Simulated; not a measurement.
# HF/3-21G run of GeSiH3ClO (SMILES Cl[SiH]1[O][GeH2]1)

What is the vertical ionisation energy of GeSiH3ClO at HF/3-21G? 

The calculation is run with an electronic-structure code.

123 further runs of the same task are left out: 123 set aside as unsound or not needed.

**1. Starting point**

The species is GeSiH3ClO (7 atoms), meant as a singlet with charge 0. SMILES: `Cl[SiH]1[O][GeH2]1`. Geometry: relaxed at PBE0-D4/def2-TZVP.

Bond lengths: Cl1–Si2 2.039 Å, Si2–O3 1.633 Å, Si2–Ge4 2.255 Å, O3–Ge4 1.905 Å, Si2–H5 1.478 Å, Ge4–H6 1.535 Å, Ge4–H7 1.534 Å. Some angles: Cl1–Si2–O3 117.0°, Cl1–Si2–Ge4 122.5°, O3–Si2–Ge4 56.0°, Si2–O3–Ge4 78.8°, Si2–Ge4–O3 45.3°, Cl1–Si2–H5 107.1°, O3–Si2–H5 118.0°, Ge4–Si2–H5 126.8°, Si2–Ge4–H6 124.6°, Si2–Ge4–H7 122.6°.

**2. The energy at HF/3-21G**

The input, input.yaml:

```yaml
basis:
  gaussian: {orbitals: 3-21G-spherical.json}
crystal:
  periodic: [false, false, false]
  atoms:
    - {symbol: Cl, position_ang: [0.946700, -2.488800, 0.655700]}
    - {symbol: Si, position_ang: [-0.269300, -1.038200, -0.101800]}
    - {symbol: O, position_ang: [0.399800, 0.013200, -1.157400]}
    - {symbol: Ge, position_ang: [0.044800, 1.152900, 0.326900]}
    - {symbol: H, position_ang: [-1.538000, -1.691900, -0.484400]}
    - {symbol: H, position_ang: [-0.900200, 2.274100, -0.128200]}
    - {symbol: H, position_ang: [1.377500, 1.710600, 0.843500]}
hamiltonian: {xc: hf}
accuracy: high
output: {orbitals: {seedname: orbitals}}
```

The basis set 3-21G is read from a file made from the Basis Set Exchange's data (not shown).

Launch:

```bash
$ dft run input.yaml --threads 1 --pin off --max-ram 3480MiB --events-out events.jsonl --progress --plain --runs-dir runs
```

Output:

```text
Warning: RAYON_NUM_THREADS=1 ignored (pool sized by the plan → 1); use --threads N
Functional definition: HF
  name "HF"
  exchange = exact_x
  correlation = 0
1274 factors; integrals over basis functions are off by at most 9.7e-9 eV
mean field evaluation 1: about -78534.9561 eV, gradient 3.8e1 eV
mean field evaluation 2: about -78535.2441 eV, gradient 3.9e1 eV
mean field evaluation 4: about -78538.5587 eV, gradient 2.3e0 eV
mean field evaluation 8: about -78538.6034 eV, gradient 2.0e-1 eV
mean field evaluation 16: about -78538.6038 eV, gradient 1.4e-8 eV
mean field -78538.60380718 eV, -2886.2404545363 hartree, gradient 4.2e-8 eV, S^2 0.000000; 0 other end points of the search recorded, 0 dependent functions left out
reference -78538.60380718 eV, -2886.2404545363 hartree; 37, 37 occupied and 26, 26 virtual orbitals, 1274 factors
Total energy: -78538.60380718 eV, -2886.2404545363 hartree
```

Run time: 1.9 s. Hardware: 1 thread of Intel Xeon Platinum 8259CL at 2.50GHz (Skylake/Cascade Lake), shared host; peak memory 0.18 GiB.

**3. The doublet cation, same level**

The input, molecule.yaml:

```yaml
crystal:
  periodic: [false, false, false]
  atoms:
    - {symbol: Cl, position_ang: [0.946700, -2.488800, 0.655700]}
    - {symbol: Si, position_ang: [-0.269300, -1.038200, -0.101800]}
    - {symbol: O, position_ang: [0.399800, 0.013200, -1.157400]}
    - {symbol: Ge, position_ang: [0.044800, 1.152900, 0.326900]}
    - {symbol: H, position_ang: [-1.538000, -1.691900, -0.484400]}
    - {symbol: H, position_ang: [-0.900200, 2.274100, -0.128200]}
    - {symbol: H, position_ang: [1.377500, 1.710600, 0.843500]}
basis:
  gaussian: {orbitals: 3-21G-spherical.json}
accuracy: high
output: {orbitals: {seedname: orbitals}}
total_charge: 1
hamiltonian: {xc: hf}
magnetization: {spin_polarized: true, initial_magnetization: 1}
```

The basis set 3-21G is read from a file made from the Basis Set Exchange's data (not shown).

Launch:

```bash
$ dft run molecule.yaml --threads 1 --pin off --max-ram 3480MiB --events-out events.jsonl --progress --plain --runs-dir runs
```

Output:

```text
Warning: RAYON_NUM_THREADS=1 ignored (pool sized by the plan → 1); use --threads N
[... 4 set-up lines as earlier in the session ...]
1273 factors; integrals over basis functions are off by at most 9.7e-9 eV
mean field evaluation 1: about -78522.3494 eV, gradient 3.9e1 eV
mean field evaluation 2: about -78522.6164 eV, gradient 3.9e1 eV
mean field evaluation 4: about -78529.4944 eV, gradient 3.4e0 eV
mean field evaluation 8: about -78529.9016 eV, gradient 1.1e0 eV
mean field evaluation 16: about -78529.9988 eV, gradient 2.2e-6 eV
mean field evaluation 32: about -78529.7996 eV, gradient 7.3e-1 eV
mean field evaluation 64: about -78529.4684 eV, gradient 1.5e0 eV
mean field evaluation 96: about -78529.9986 eV, gradient 9.9e-2 eV
mean field -78529.99882693 eV, -2885.9242273448 hartree, gradient 2.7e-8 eV, S^2 0.779495; 3 other end points of the search recorded, 0 dependent functions left out
reference -78529.99882693 eV, -2885.9242273448 hartree; 37, 36 occupied and 26, 27 virtual orbitals, 1273 factors
Total energy: -78529.99882693 eV, -2885.9242273448 hartree
```

Wall time 8.4 s (1 thread of Intel Xeon Platinum 8259CL at 2.50GHz (Skylake/Cascade Lake), shared host); peak memory 0.28 GiB.

**4. Outcome**

At HF/3-21G:

| quantity | value |
| --- | --- |
| singlet GeSiH3ClO: total energy | -2886.24045 Eh |
| singlet GeSiH3ClO: HOMO energy | -9.87 eV |
| singlet GeSiH3ClO: LUMO energy | 1.39 eV |
| singlet GeSiH3ClO: HOMO–LUMO gap | 11.25 eV |
| doublet cation: total energy | -2885.92423 Eh |
| doublet cation: HOMO energy (highest over α and β) | -16.81 eV |
| doublet cation: LUMO energy (lowest over α and β) | -7.15 eV |
| doublet cation: ⟨S²⟩ | 0.779 |
| vertical ionisation energy (to the doublet cation) | 8.605 eV |

**Reading.** The vertical ionisation energy comes to 8.60 eV (198 kcal/mol). −ε(HOMO) before ionisation, 9.87 eV, is 1.26 eV above this ionisation energy.
